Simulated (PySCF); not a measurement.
**C7H11N: runs on many settings**

Aim: see how C7H11N (`[H]/N=C/[C@@H]1C[C@@H]2CC[C@@H]21`) answers to the choice of functional, basis, grid and SCF options.

Computed with PySCF 2.14.0, with density-fitted response routines of our own, on a single molecule, in the gas phase or a continuum. Atoms count from 0, in the outputs and in this text.

## (1) Starting geometry

19 atoms, charge 0, multiplicity 1; geometry from: GFN2-xTB.

Bonds of the start (Å): H0–N1 1.02, N1–C2 1.25, C2–C3 1.49, C3–C4 1.54, C4–C5 1.54, C5–C6 1.54, C6–C7 1.54, C7–C8 1.54, C8–C3 1.55, C8–C5 1.54, C2–H9 1.10, C3–H10 1.09, C4–H11 1.09, C4–H12 1.09, C5–H13 1.09, C6–H14 1.09, C6–H15 1.09, C7–H16 1.09, C7–H17 1.09, C8–H18 1.09.

## (2) NMR shieldings: PBE0/pcSseg-1

The job: settings as JSON, then the geometry in Å.

```
{"job": {"kind": "nmr", "xc": "PBE0", "basis": "pcSseg-1"}, "charge": 0, "multiplicity": 1}
H      2.741672     1.536462     1.310812
N      2.085061     1.325834     0.562710
C      1.909056     0.108727     0.316320
C      0.983055    -0.337367    -0.758527
C      0.089068     0.728158    -1.415920
C     -1.161562    -0.066717    -1.014133
C     -1.761954     0.344323     0.337550
C     -0.866623    -0.686113     1.047846
C     -0.277479    -1.112104    -0.305641
H      2.402935    -0.719142     0.851137
H      1.562720    -0.918505    -1.481548
H      0.179224     1.703622    -0.945426
H      0.236528     0.829005    -2.488419
H     -1.856842    -0.322713    -1.809923
H     -2.826298     0.136424     0.428099
H     -1.578915     1.380572     0.613702
H     -0.148689    -0.265322     1.748807
H     -1.420280    -1.480611     1.545393
H     -0.300482    -2.175281    -0.535137
```

Level: GIAO PBE0/pcSseg-1 NMR shielding, non-relativistic, gas phase.

The run is started by

```
OMP_NUM_THREADS=1 python probes_run.py task.json out
```

One launch serves the whole session: the jobs run in the order shown.

Output:

```text
coarse grid: 15488 points
cycle   1  E = -327.4967539316  dE =  1.228e+00  |g| = 4.778e-01  |ddm| = 4.004e+00
cycle   2  E = -327.4459574375  dE =  5.080e-02  |g| = 6.890e-01  |ddm| = 1.250e+00
cycle   3  E = -327.5540964437  dE = -1.081e-01  |g| = 9.964e-02  |ddm| = 7.653e-01
cycle   4  E = -327.5558888508  dE = -1.792e-03  |g| = 5.017e-02  |ddm| = 1.136e-01
cycle   5  E = -327.5564492279  dE = -5.604e-04  |g| = 8.074e-03  |ddm| = 5.160e-02
cycle   6  E = -327.5564615519  dE = -1.232e-05  |g| = 2.933e-03  |ddm| = 1.052e-02
cycle   7  E = -327.5564635121  dE = -1.960e-06  |g| = 4.955e-04  |ddm| = 3.116e-03
final grid: 148544 points
cycle   8  E = -327.6061256056  dE = -5.399e-05  |g| = 9.718e-03  |ddm| = 4.441e-02
cycle   9  E = -327.6061110904  dE =  1.452e-05  |g| = 1.265e-02  |ddm| = 2.139e-02
cycle  10  E = -327.6061492078  dE = -3.812e-05  |g| = 1.085e-03  |ddm| = 1.237e-02
cycle  11  E = -327.6061494302  dE = -2.224e-07  |g| = 5.042e-04  |ddm| = 1.249e-03
cycle  12  E = -327.6061494832  dE = -5.303e-08  |g| = 1.075e-04  |ddm| = 4.706e-04
cycle  13  E = -327.6061494855  dE = -2.264e-09  |g| = 3.960e-05  |ddm| = 1.350e-04
cycle  14  E = -327.6061494858  dE = -3.580e-10  |g| = 6.494e-06  |ddm| = 5.156e-05
converged SCF energy = -327.6061494858

GIAO shielding tensors (ppm)
atom      isotropic    diamagn.    paramagn.     s11        s22        s33       span
  0 H       20.612      28.454      -7.842     13.503     23.317     25.015     11.512
  1 N      -87.563     318.970    -406.533   -412.496    -91.665    241.472    653.967
  2 C        8.536     249.663    -241.126    -97.700     -4.788    128.097    225.797
  3 C      142.364     249.869    -107.505    128.266    140.331    158.495     30.229
  4 C      159.066     246.680     -87.614    142.434    152.672    182.092     39.659
  5 C      154.787     252.138     -97.351    141.919    148.282    174.161     32.242
  6 C      156.730     247.888     -91.158    141.955    152.921    175.312     33.358
  7 C      165.143     247.071     -81.928    156.587    158.643    180.199     23.612
  8 C      150.342     248.795     -98.453    137.615    142.842    170.568     32.953
  9 H       23.187      29.460      -6.273     21.010     23.607     24.945      3.935
 10 H       28.520      31.319      -2.799     25.797     26.442     33.322      7.525
 11 H       28.499      29.263      -0.764     25.257     27.517     32.721      7.464
 12 H       29.467      30.232      -0.765     26.283     26.414     35.703      9.420
 13 H       29.181      32.588      -3.407     25.257     28.394     33.892      8.635
 14 H       29.293      29.857      -0.564     26.013     26.677     35.189      9.175
 15 H       29.825      29.430       0.395     26.618     28.046     34.812      8.194
 16 H       29.675      30.074      -0.399     25.962     29.348     33.714      7.752
 17 H       29.485      30.008      -0.523     26.048     26.918     35.489      9.442
 18 H       28.767      32.953      -4.186     24.899     28.263     33.140      8.242
```

It took 30 s on 1 thread of Arm Neoverse V1, shared host; peak memory 0.86 GiB.

Shifts follow as δ = σ(reference) − σ, with reference shieldings (ppm) from runs at the same level and on the same kind of geometry: 1H TMS 31.72, 13C TMS 186.9, 15N NH3 267.7. The references are single molecules in the gas phase, so shifts against H2O, NH3, PH3, H3PO4 or CFCl3 are not on the usual liquid scales and can be off by tens of ppm.

| atoms | environment | σ (ppm) | δ (ppm) | δ scaled to CDCl3 |
| --- | --- | --- | --- | --- |
| C2 | C=N carbon | 8.5 | 178.4 | 172.2 |
| C3 | sp3 CH in a ring | 142.4 | 44.6 | 41.6 |
| C8 | sp3 CH in a ring | 150.3 | 36.6 | 33.8 |
| C5 | sp3 CH in a ring | 154.8 | 32.1 | 29.5 |
| C6 | sp3 CH2 in a ring | 156.7 | 30.2 | 27.6 |
| C4 | sp3 CH2 in a ring | 159.1 | 27.9 | 25.3 |
| C7 | sp3 CH2 in a ring | 165.1 | 21.8 | 19.3 |
| H0 | hydrogen on an imine nitrogen | 20.61 | 11.11 | – |
| H9 | hydrogen on a C=N carbon | 23.19 | 8.53 | 8.15 |
| H11 | hydrogen on an sp3 CH2 in a ring | 28.50 | 3.22 | 3.14 |
| H10 | hydrogen on an sp3 CH in a ring | 28.52 | 3.20 | 3.12 |
| H18 | hydrogen on an sp3 CH in a ring | 28.77 | 2.95 | 2.89 |
| H13 | hydrogen on an sp3 CH in a ring | 29.18 | 2.54 | 2.50 |
| H14 | hydrogen on an sp3 CH2 in a ring | 29.29 | 2.42 | 2.39 |
| H12 | hydrogen on an sp3 CH2 in a ring | 29.47 | 2.25 | 2.23 |
| H17 | hydrogen on an sp3 CH2 in a ring | 29.48 | 2.23 | 2.21 |
| H16 | hydrogen on an sp3 CH2 in a ring | 29.67 | 2.04 | 2.03 |
| H15 | hydrogen on an sp3 CH2 in a ring | 29.83 | 1.89 | 1.89 |
| N1 | imine nitrogen | -87.6 | 355.3 | – |

The scaled column applies a straight-line fit of computed shieldings to shifts measured in CDCl3 (root-mean-square error 0.16 ppm for H, 1.9 ppm for C).

Charges from the same density, by scheme (e):

| atoms | Mulliken | IAO | Hirshfeld | ESP fit |
| --- | --- | --- | --- | --- |
| N1 | -0.34 | -0.44 | -0.22 | -0.63 |
| C2 | 0.10 | 0.05 | 0.06 | 0.33 |
| C3 | -0.27 | -0.14 | -0.03 | -0.06 |
| C4 | -0.02 | -0.27 | -0.08 | -0.35 |
| C5 | -0.29 | -0.11 | -0.03 | 0.19 |
| C6 | -0.13 | -0.27 | -0.07 | -0.22 |
| C7 | -0.13 | -0.27 | -0.08 | -0.08 |
| C8 | -0.21 | -0.12 | -0.03 | -0.03 |

Mayer bond orders: N1–C2 2.03, C2–C3 0.96, C3–C4 1.03, C4–C5 1.02, C5–C6 1.01, C6–C7 1.06, C7–C8 1.02, C8–C3 0.97, C8–C5 0.96.

Ring of atoms C3, C4, C5, C8: NICS(0) 0.7, NICS(1) 0.7, NICS(1)zz 5.3 ppm (means of both faces). The ring holds saturated atoms, so no π current runs round it: these values come from its σ bonds, any local π bonds and neighbouring rings, and say nothing of aromaticity.

Ring of atoms C5, C6, C7, C8: NICS(0) 2.6, NICS(1) 1.0, NICS(1)zz 4.8 ppm (means of both faces). The ring holds saturated atoms, so no π current runs round it: these values come from its σ bonds, any local π bonds and neighbouring rings, and say nothing of aromaticity.

## (3) Ultraviolet spectrum: PBE0/def2-SVPD

The job, as its differences from that of step 2:

```diff
@@ -1,2 +1,2 @@
-{"job": {"kind": "nmr", "xc": "PBE0", "basis": "pcSseg-1"}, "charge": 0, "multiplicity": 1}
+{"job": {"kind": "uv", "xc": "PBE0", "basis": "def2-SVPD", "nstates": 6, "ntriplets": 2}, "charge": 0, "multiplicity": 1}
 H      2.741672     1.536462     1.310812
```

Level: TDDFT PBE0/def2-SVPD, vertical, gas phase, core orbitals frozen in the response.

Output:

```text
coarse grid: 15488 points
cycle   1  E = -327.3275065567  dE =  1.151e+00  |g| = 4.628e-01  |ddm| = 7.875e+00
cycle   2  E = -327.2728253831  dE =  5.468e-02  |g| = 6.854e-01  |ddm| = 2.504e+00
cycle   3  E = -327.3832531677  dE = -1.104e-01  |g| = 9.489e-02  |ddm| = 1.695e+00
cycle   4  E = -327.3848871369  dE = -1.634e-03  |g| = 4.979e-02  |ddm| = 2.492e-01
cycle   5  E = -327.3854556018  dE = -5.685e-04  |g| = 8.155e-03  |ddm| = 1.462e-01
cycle   6  E = -327.3854694860  dE = -1.388e-05  |g| = 2.657e-03  |ddm| = 4.479e-02
cycle   7  E = -327.3854711314  dE = -1.645e-06  |g| = 4.897e-04  |ddm| = 6.789e-03
final grid: 148544 points
cycle   8  E = -327.4340841732  dE = -5.883e-05  |g| = 9.310e-03  |ddm| = 2.777e-01
cycle   9  E = -327.4340695663  dE =  1.461e-05  |g| = 1.224e-02  |ddm| = 4.803e-02
cycle  10  E = -327.4341063832  dE = -3.682e-05  |g| = 1.179e-03  |ddm| = 2.952e-02
cycle  11  E = -327.4341066586  dE = -2.754e-07  |g| = 5.226e-04  |ddm| = 4.241e-03
cycle  12  E = -327.4341067178  dE = -5.922e-08  |g| = 1.025e-04  |ddm| = 1.499e-03
cycle  13  E = -327.4341067200  dE = -2.198e-09  |g| = 3.885e-05  |ddm| = 4.768e-04
cycle  14  E = -327.4341067203  dE = -3.511e-10  |g| = 7.844e-06  |ddm| = 1.240e-04
converged SCF energy = -327.4341067203

Static polarisability (au): isotropic 82.307, principal 77.302 80.110 89.508

Singlet excitations
state   eV       nm        f      main configurations
  1   5.2089    238.0   0.00202   H->L 0.92
  2   6.6141    187.5   0.00707   H-2->L 0.85
  3   6.7187    184.5   0.03908   H-1->L 0.91
  4   6.8967    179.8   0.02716   H->L+1 0.79, H->L+2 0.08
  5   7.2000    172.2   0.00368   H-3->L 0.90
  6   7.2251    171.6   0.00422   H->L+2 0.50, H->L+3 0.19, H->L+1 0.11

Triplet excitations (Tamm-Dancoff, eV): 4.3947 5.1962
```

Wall time 48 s (1 thread of Arm Neoverse V1, shared host); peak memory 1 GiB.

Frontier orbitals and where they lie:

| orbital | eV | atoms |
| --- | --- | --- |
| HOMO−3 | -8.50 | C5 17 %, C8 12 %, C6 10 % |
| HOMO−2 | -7.98 | C8 18 %, C5 16 %, N1 14 % |
| HOMO−1 | -7.86 | C5 13 %, C8 13 %, C3 12 % |
| HOMO | -7.22 | N1 42 %, C2 13 %, C3 8 % |
| LUMO | -0.08 | C2 36 %, N1 36 %, C3 6 % |
| LUMO+1 | 0.78 | C2 10 %, H10 10 %, H18 9 % |
| LUMO+2 | 1.12 | H9 12 %, C2 11 %, H13 10 % |

With each of the 6 states as a Gaussian band of 0.4 eV half-width at 1/e, the curve within the window shown has maxima at 238 nm (ε 82), 183 nm (ε 2,900) L/(mol cm). Beyond the last state computed it falls off for lack of states. The curve at chosen wavelengths:

(nm, ε (L/mol/cm)): (165, 296), (169, 741), (173, 1457), (177, 2280), (182, 2884), (186, 2703), (190, 2053), (194, 1288), (198, 680), (202, 308), (207, 96), (211, 37), (215, 21), (219, 25), (223, 38), (227, 54), (232, 72), (236, 81), (240, 81), (244, 74), (248, 63), (252, 49), (257, 33), (261, 23), (265, 15), (269, 9)

Further results of this job:

| property | computed |
| --- | --- |
| dipole moment (D) | 1.75 |
| polarisability (Å³) | 12.20 |
| HOMO–LUMO gap (eV) | 7.15 |
| −ε(HOMO) (eV) | 7.22 |

## (4) NMR shieldings: LC-wPBE/3-21G in acetone

The job, as its differences from that of step 3:

```diff
@@ -1,2 +1,2 @@
-{"job": {"kind": "uv", "xc": "PBE0", "basis": "def2-SVPD", "nstates": 6, "ntriplets": 2}, "charge": 0, "multiplicity": 1}
+{"job": {"kind": "nmr", "xc": "LC-wPBE", "basis": "3-21G", "solvent": "acetone", "pop": true}, "charge": 0, "multiplicity": 1}
 H      2.741672     1.536462     1.310812
```

Level: GIAO LC-wPBE/3-21G NMR shielding, non-relativistic, IEF-PCM acetone.

Output:

```text
coarse grid: 15488 points
cycle   1  E = -325.9709122905  dE =  1.744e+00  |g| = 3.974e-01  |ddm| = 4.373e+00
cycle   2  E = -325.9917223304  dE = -2.081e-02  |g| = 3.633e-01  |ddm| = 7.200e-01
cycle   3  E = -326.0174070597  dE = -2.568e-02  |g| = 4.125e-02  |ddm| = 3.354e-01
cycle   4  E = -326.0181230514  dE = -7.160e-04  |g| = 9.314e-03  |ddm| = 8.773e-02
cycle   5  E = -326.0181556346  dE = -3.258e-05  |g| = 3.855e-03  |ddm| = 2.542e-02
cycle   6  E = -326.0181618493  dE = -6.215e-06  |g| = 9.119e-04  |ddm| = 8.275e-03
final grid: 148544 points
cycle   7  E = -326.0310233270  dE = -5.877e-05  |g| = 5.214e-03  |ddm| = 2.819e-02
cycle   8  E = -326.0310280209  dE = -4.694e-06  |g| = 3.461e-03  |ddm| = 1.027e-02
cycle   9  E = -326.0310307248  dE = -2.704e-06  |g| = 4.316e-04  |ddm| = 4.358e-03
cycle  10  E = -326.0310307627  dE = -3.788e-08  |g| = 2.857e-04  |ddm| = 9.002e-04
cycle  11  E = -326.0310307823  dE = -1.954e-08  |g| = 3.508e-05  |ddm| = 3.712e-04
cycle  12  E = -326.0310307827  dE = -4.663e-10  |g| = 1.174e-05  |ddm| = 9.797e-05
converged SCF energy = -326.0310307827

GIAO shielding tensors (ppm)
atom      isotropic    diamagn.    paramagn.     s11        s22        s33       span
  0 H       21.289      27.882      -6.593     14.559     22.195     27.114     12.555
  1 N      -28.555     316.498    -345.054   -324.507    -30.213    269.055    593.563
  2 C       56.514     244.642    -188.128    -33.626     38.395    164.774    198.400
  3 C      176.224     238.326     -62.102    162.944    176.146    189.582     26.637
  4 C      188.666     241.422     -52.756    176.628    181.903    207.467     30.839
  5 C      187.125     244.907     -57.782    176.229    182.318    202.829     26.601
  6 C      188.306     242.893     -54.588    176.774    183.426    204.716     27.943
  7 C      194.128     240.153     -46.025    185.282    188.703    208.400     23.118
  8 C      182.691     238.584     -55.894    171.193    177.024    199.856     28.663
  9 H       24.511      27.406      -2.895     22.464     23.331     27.739      5.275
 10 H       30.049      31.742      -1.693     26.734     27.235     36.179      9.445
 11 H       30.216      27.091       3.126     25.884     28.333     36.432     10.548
 12 H       30.950      31.845      -0.896     27.062     27.558     38.229     11.166
 13 H       30.859      33.666      -2.808     26.463     28.980     37.134     10.671
 14 H       30.836      32.202      -1.366     26.717     27.697     38.093     11.376
 15 H       31.204      27.341       3.863     27.334     28.711     37.566     10.233
 16 H       31.157      26.480       4.677     26.793     30.394     36.284      9.491
 17 H       31.007      31.387      -0.381     26.641     28.070     38.309     11.667
 18 H       30.452      32.201      -1.749     25.881     29.047     36.427     10.546
```

Run time: 14 s. Hardware: 1 thread of Arm Neoverse V1, shared host; peak memory 0.62 GiB.

In short: σ C2 56.5, C3 176.2, C8 182.7, C5 187.1, H0 21.29, H9 24.51 ppm.

## (5) Shielding tensors: B3LYP/6-311G**

The job, as its differences from that of step 4:

```diff
@@ -1,2 +1,2 @@
-{"job": {"kind": "nmr", "xc": "LC-wPBE", "basis": "3-21G", "solvent": "acetone", "pop": true}, "charge": 0, "multiplicity": 1}
+{"job": {"kind": "nmr", "xc": "B3LYP", "basis": "6-311G**", "pop": true, "grid": 4, "scf": {"guess": "huckel"}}, "charge": 0, "multiplicity": 1}
 H      2.741672     1.536462     1.310812
```

Method: GIAO B3LYP/6-311G** NMR shielding, non-relativistic, gas phase.

Output:

```text
final grid: 400920 points
cycle   1  E = -322.2360154268  dE =  2.060e+00  |g| = 4.678e+00  |ddm| = 5.672e+00
cycle   2  E = -274.5651328090  dE =  4.767e+01  |g| = 1.124e+01  |ddm| = 7.035e+01
cycle   3  E = -327.1431334354  dE = -5.258e+01  |g| = 1.923e+00  |ddm| = 7.056e+01
cycle   4  E = -326.1317127091  dE =  1.011e+00  |g| = 2.478e+00  |ddm| = 4.026e+00
cycle   5  E = -328.0892960431  dE = -1.958e+00  |g| = 3.769e-01  |ddm| = 2.383e+00
cycle   6  E = -328.1089038046  dE = -1.961e-02  |g| = 2.353e-01  |ddm| = 6.271e-01
cycle   7  E = -328.1190516052  dE = -1.015e-02  |g| = 7.845e-02  |ddm| = 2.685e-01
cycle   8  E = -328.1205250004  dE = -1.473e-03  |g| = 1.326e-02  |ddm| = 9.462e-02
cycle   9  E = -328.1205640903  dE = -3.909e-05  |g| = 5.002e-03  |ddm| = 2.004e-02
cycle  10  E = -328.1205694308  dE = -5.341e-06  |g| = 1.508e-03  |ddm| = 5.388e-03
cycle  11  E = -328.1205699390  dE = -5.082e-07  |g| = 3.056e-04  |ddm| = 1.429e-03
cycle  12  E = -328.1205699574  dE = -1.841e-08  |g| = 1.202e-04  |ddm| = 4.284e-04
cycle  13  E = -328.1205699607  dE = -3.311e-09  |g| = 2.770e-05  |ddm| = 1.160e-04
cycle  14  E = -328.1205699609  dE = -1.519e-10  |g| = 1.106e-05  |ddm| = 2.608e-05
converged SCF energy = -328.1205699609

GIAO shielding tensors (ppm)
atom      isotropic    diamagn.    paramagn.     s11        s22        s33       span
  0 H       21.436      28.885      -7.449     14.385     23.959     25.965     11.579
  1 N      -81.974     313.991    -395.966   -400.409    -83.229    237.715    638.124
  2 C        9.595     250.512    -240.917    -94.888     -1.428    125.100    219.987
  3 C      139.039     246.431    -107.392    124.797    137.228    155.091     30.294
  4 C      156.458     245.481     -89.023    139.415    150.249    179.709     40.294
  5 C      151.130     248.290     -97.160    137.811    145.130    170.450     32.639
  6 C      154.039     245.287     -91.248    138.770    150.258    173.090     34.319
  7 C      162.530     245.077     -82.548    153.822    155.641    178.126     24.304
  8 C      146.876     245.205     -98.329    134.279    139.874    166.476     32.196
  9 H       23.499      29.692      -6.193     21.425     23.847     25.224      3.799
 10 H       28.939      30.908      -1.970     26.506     27.091     33.219      6.714
 11 H       29.018      30.353      -1.335     26.059     28.307     32.688      6.629
 12 H       29.995      30.685      -0.690     27.056     27.294     35.636      8.581
 13 H       29.543      31.625      -2.081     25.941     29.079     33.610      7.668
 14 H       29.775      30.338      -0.563     26.721     27.485     35.118      8.397
 15 H       30.284      30.160       0.124     27.466     28.552     34.834      7.369
 16 H       30.113      30.863      -0.750     26.715     29.834     33.790      7.075
 17 H       29.983      30.577      -0.595     26.791     27.731     35.426      8.634
 18 H       29.124      31.760      -2.636     25.526     28.923     32.923      7.397
```

Wall time 80 s (1 thread of Arm Neoverse V1, shared host); peak memory 0.89 GiB.

This run: δ C2 176.1, C3 46.6, C8 38.8, C5 34.5, H0 10.81, H9 8.75 ppm.

(Part 1 of 2 ends here.)
